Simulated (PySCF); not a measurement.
# C7H6O: a tour of settings, part 2 of 2

PySCF 2.14.0. Atoms count from 0.

## (6) J couplings: HF/6-31++G**

Job settings and geometry (Å):

```
{"job": {"kind": "j", "xc": "HF", "basis": "6-31++G**", "scf": {"damp": 2.0, "max_cycle": 89}}, "charge": 0, "multiplicity": 1}
O      1.472600    -0.400342    -0.010557
C      0.927648    -0.496965     0.304538
C      0.245720    -0.171106     0.130204
C     -0.422012    -0.300891     0.530457
C     -0.914959     0.086023     0.211761
C     -0.549744     0.452317    -0.382525
C      0.216565     0.579182    -0.182731
C      0.054550    -0.006140    -0.643046
H      0.905035    -0.855550     0.768422
H     -0.462398    -0.643165     0.980538
H     -1.465916     0.143224     0.333011
H     -0.825757     0.806047    -0.735514
H      0.577972     1.013667    -0.178525
H      0.240338    -0.206553    -1.137760
```

Method: HF/6-31++G** indirect spin-spin coupling, non-relativistic, gas phase.

The log of the run:

```text
damping 2.00 in the first 6 cycles
final grid: 121896 points
cycle   1  E = -323.6195387585  dE =  5.052e+01  |g| = 3.205e+00  |ddm| = 1.167e+03
cycle   2  E = -314.3050598992  dE =  9.314e+00  |g| = 8.829e+00  |ddm| = 2.784e+02
cycle   3  E = -237.7257644336  dE =  7.658e+01  |g| = 2.250e+01  |ddm| = 9.320e+02
cycle   4  E = -148.8932504403  dE =  8.883e+01  |g| = 2.623e+01  |ddm| = 1.491e+03
cycle   5  E = 6.5698290731  dE =  1.555e+02  |g| = 3.096e+01  |ddm| = 5.441e+03
cycle   6  E = 55.4768621556  dE =  4.891e+01  |g| = 2.768e+01  |ddm| = 2.825e+04
cycle   7  E = -22.7118041562  dE = -7.819e+01  |g| = 2.752e+01  |ddm| = 3.007e+04
cycle   8  E = -302.1331496451  dE = -2.794e+02  |g| = 1.101e+01  |ddm| = 1.359e+03
cycle   9  E = -311.9709333763  dE = -9.838e+00  |g| = 7.695e+00  |ddm| = 2.597e+03
cycle  10  E = -323.6463483668  dE = -1.168e+01  |g| = 2.835e+00  |ddm| = 2.393e+03
cycle  11  E = -324.8403886425  dE = -1.194e+00  |g| = 8.198e-01  |ddm| = 1.908e+02
cycle  12  E = -324.9319889915  dE = -9.160e-02  |g| = 2.703e-01  |ddm| = 3.345e+01
cycle  13  E = -324.9456098224  dE = -1.362e-02  |g| = 3.895e-02  |ddm| = 1.919e+01
cycle  14  E = -324.9460477273  dE = -4.379e-04  |g| = 1.242e-02  |ddm| = 3.660e+00
cycle  15  E = -324.9461013419  dE = -5.361e-05  |g| = 5.685e-03  |ddm| = 1.333e+00
cycle  16  E = -324.9461181199  dE = -1.678e-05  |g| = 2.349e-03  |ddm| = 5.477e-01
cycle  17  E = -324.9461216926  dE = -3.573e-06  |g| = 8.275e-04  |ddm| = 4.353e-01
cycle  18  E = -324.9461222895  dE = -5.969e-07  |g| = 2.409e-04  |ddm| = 2.389e-01
cycle  19  E = -324.9461224047  dE = -1.152e-07  |g| = 1.147e-04  |ddm| = 1.176e-01
cycle  20  E = -324.9461224346  dE = -2.999e-08  |g| = 3.964e-05  |ddm| = 5.250e-02
cycle  21  E = -324.9461224380  dE = -3.395e-09  |g| = 1.005e-05  |ddm| = 1.009e-02
cycle  22  E = -324.9461224382  dE = -1.734e-10  |g| = 3.245e-06  |ddm| = 2.288e-03
converged SCF energy = -324.9461224382

Indirect spin-spin couplings (Hz)
  i      j    bonds     total        FC       PSO       DSO        SD
  0 O    1 C    1    -44.573   -72.532    29.632    -1.673         -
  0 O    2 C    2     -0.803    -3.936     3.139    -0.006         -
  0 O    3 C    3     -1.546    -2.393     0.403     0.443         -
  0 O    4 C    4     -1.323    -1.740    -0.067     0.484         -
  0 O    5 C    4     -5.527    -5.484    -0.494     0.451         -
  0 O    6 C    3     -1.089    -1.765     0.737    -0.061         -
  0 O    7 C    3     -1.073    -1.749     0.737    -0.062         -
  0 O    8 H    2    -18.565   -32.289    11.555     2.169         -
  0 O    9 H    4     -3.181    -6.043     1.236     1.626         -
  0 O   10 H    5      1.732     1.157    -1.235     1.810         -
  0 O   11 H    5      1.752     1.616    -1.537     1.673         -
  0 O   12 H    4     -2.572    -2.931     0.703    -0.343         -
  0 O   13 H    4     -2.591    -2.949     0.703    -0.345         -
  1 C    2 C    1     62.230    67.849    -9.960     4.341         -
  1 C    3 C    2    -15.473   -13.957    -1.952     0.436         -
  1 C    4 C    3     26.564    27.023     0.206    -0.666         -
  1 C    5 C    3     36.126    36.122     0.808    -0.805         -
  1 C    6 C    2     -3.342    -2.963    -0.706     0.326         -
  1 C    7 C    2     -3.327    -2.948    -0.706     0.326         -
  1 C    8 H    1   -289.013  -288.497   -19.562    19.046         -
  1 C    9 H    3     54.794    56.411    -2.978     1.361         -
  1 C   10 H    4     -1.487    -0.433     2.097    -3.151         -
  1 C   11 H    4     11.054    11.622     3.313    -3.881         -
  1 C   12 H    3     17.285    18.006    -0.399    -0.322         -
  1 C   13 H    3     17.286    18.007    -0.400    -0.321         -
  2 C    3 C    1    116.707   122.197    -9.411     3.922         -
  2 C    4 C    2    -24.788   -22.721    -2.704     0.636         -
  2 C    5 C    2     32.118    32.600    -1.379     0.897         -
  2 C    6 C    1    118.850   123.205    -7.965     3.609         -
  2 C    7 C    1    118.848   123.205    -7.967     3.610         -
  2 C    8 H    2   -127.569  -124.517    -5.606     2.554         -
  2 C    9 H    2      6.602     8.450    -2.512     0.664         -
  2 C   10 H    3     -0.018     3.813     0.217    -4.048         -
  2 C   11 H    3     -6.883    -4.292     2.272    -4.863         -
  2 C   12 H    2     -4.765    -4.702     0.937    -1.000         -
  2 C   13 H    2     -4.779    -4.717     0.934    -0.996         -
  3 C    4 C    1      5.013    24.503   -23.172     3.682         -
  3 C    5 C    2    -15.031   -13.596    -1.834     0.399         -
  3 C    6 C    2      3.120     4.933    -1.967     0.154         -
  3 C    7 C    2      3.154     4.968    -1.968     0.153         -
  3 C    8 H    3     62.986    64.153    -3.401     2.233         -
  3 C    9 H    1   -335.928  -340.981   -12.816    17.869         -
  3 C   10 H    2      6.047    15.555    -6.938    -2.571         -
  3 C   11 H    3     21.225    25.883     0.318    -4.976         -
  3 C   12 H    3     -4.857    -2.109     0.968    -3.716         -
  3 C   13 H    3     -4.853    -2.105     0.967    -3.715         -
  4 C    5 C    1    124.688   129.834    -8.516     3.369         -
  4 C    6 C    2    -13.375   -11.290    -2.202     0.116         -
  4 C    7 C    2    -13.340   -11.254    -2.202     0.116         -
  4 C    8 H    4    -12.956   -11.694     1.269    -2.531         -
  4 C    9 H    2      5.475    15.112    -7.090    -2.546         -
  4 C   10 H    1   -322.636  -327.518   -11.923    16.806         -
  4 C   11 H    2      2.892     6.440    -2.719    -0.829         -
  4 C   12 H    3     -6.424    -3.672     1.031    -3.784         -
  4 C   13 H    3     -6.417    -3.666     1.031    -3.783         -
  5 C    6 C    1    133.059   137.658    -7.760     3.161         -
  5 C    7 C    1    132.949   137.550    -7.762     3.161         -
  5 C    8 H    4     10.389    11.160     2.910    -3.682         -
  5 C    9 H    3     17.667    21.061     1.295    -4.688         -
  5 C   10 H    2     18.768    21.030    -1.673    -0.589         -
  5 C   11 H    1   -243.936  -260.889    -2.822    19.775         -
  5 C   12 H    2     -1.117    -0.135     1.478    -2.460         -
  5 C   13 H    2     -1.114    -0.132     1.481    -2.462         -
  6 C    7 C    1    154.669   161.185    -9.885     3.369         -
  6 C    8 H    3     14.928    16.616     1.534    -3.222         -
  6 C    9 H    3      7.536     9.660     1.918    -4.042         -
  6 C   10 H    3     12.012    14.063     1.933    -3.985         -
  6 C   11 H    2      0.853     2.374    -0.745    -0.775         -
  6 C   12 H    1   -400.512  -408.353   -12.397    20.238         -
  6 C   13 H    2    -13.254   -13.239     3.075    -3.089         -
  7 C    8 H    3     14.917    16.607     1.533    -3.222         -
  7 C    9 H    3      7.577     9.703     1.919    -4.045         -
  7 C   10 H    3     12.017    14.069     1.933    -3.985         -
  7 C   11 H    2      0.816     2.335    -0.748    -0.771         -
  7 C   12 H    2    -13.249   -13.235     3.072    -3.087         -
  7 C   13 H    1   -400.488  -408.327   -12.398    20.237         -
  8 H    9 H    4     17.475    15.091   -11.817    14.201         -
  8 H   10 H    5    -11.811    -8.312     6.794   -10.293         -
  8 H   11 H    5    -24.848   -20.978    11.387   -15.256         -
  8 H   12 H    4    -12.738    -8.033     8.111   -12.816         -
  8 H   13 H    4    -12.710    -8.006     8.109   -12.813         -
  9 H   10 H    3      7.602    11.474     3.708    -7.580         -
  9 H   11 H    4     -6.011     1.561    12.263   -19.835         -
  9 H   12 H    4     -7.791    -2.890    11.140   -16.041         -
  9 H   13 H    4     -7.791    -2.888    11.143   -16.046         -
 10 H   11 H    3      5.718     7.981     0.179    -2.443         -
 10 H   12 H    4     -7.894    -3.196    10.970   -15.667         -
 10 H   13 H    4     -7.881    -3.184    10.970   -15.667         -
 11 H   12 H    3     16.422    18.648     5.176    -7.402         -
 11 H   13 H    3     16.433    18.659     5.175    -7.401         -
 12 H   13 H    3      8.759    13.251     8.015   -12.507         -
```

It took 24 s on 1 thread of AMD EPYC 7R43, shared host; peak memory 0.89 GiB.

It converged, yet the result is unsound: Hartree-Fock couplings across multiple bonds can't be trusted; all coordinates were scaled by 0.529, as when Å and bohr are mixed up.

## (7) Comparing the runs: electronic excitations

Excitations and ground-state properties, with basis size and wall time:

| run | lowest singlet (eV) | brightest (eV) | f | gap (eV) | α (Å³) | μ (D) | functions | time |
| --- | --- | --- | --- | --- | --- | --- | --- | --- |
| PBE0/def2-SVPD in dichloromethane | 4.32 | 6.79 | 0.336 | 5.48 | 14.13 | 3.09 | 211 | 57 s |
| HCTH407/pcSseg-1 | 3.67 | 3.67 | 0.003 | 3.56 | 10.00 | 2.28 | 166 | 51 s |

## (8) Results

The summary covers parts 1 to 2.

| quantity | value |
| --- | --- |
| largest coupling of the table (PBE0/6-31G*) | 1J(C,H) C6–H12, 196.9 Hz |
| lowest singlet (PBE0/def2-SVPD) | 4.32 eV (287 nm), f = 0.000 |
| brightest single state of those computed | state 8, 6.79 eV, f = 0.336 |
| lowest triplet | 3.58 eV |
| range of the lowest singlet | 3.67 to 4.32 eV |
| property runs in this session | 5, of which 1 failed and 1 gave unsound results |

**Reading.** Single values in the summary come from the first run of each kind that ended normally (PBE0/6-31G*; PBE0/def2-SVPD), which need not be the best level. In the run at PBE0/6-31G*, the largest coupling of the table is C6–H12 (mean over like pairs), 196.9 Hz, of which the Fermi-contact term gives 196.5 Hz. Couplings across rotatable bonds belong to this one conformer; where others are populated, the observed values are averages. The lowest singlet, at 4.32 eV, is HOMO−1→LUMO 0.95 and is dark; of the 12 states computed, the strongest absorption comes from state 8 at 6.79 eV. The lowest triplet lies 0.74 eV below the lowest singlet. The lowest singlet runs from 3.67 eV (HCTH407/pcSseg-1) to 4.32 eV (PBE0/def2-SVPD in dichloromethane), while the orbital gap spans 3.56 to 5.48 eV. The lowest state need not be the same one in every run. The runs solved for a few states only, so the brightest column depends on that window. Couplings from bases without tight functions are rough.
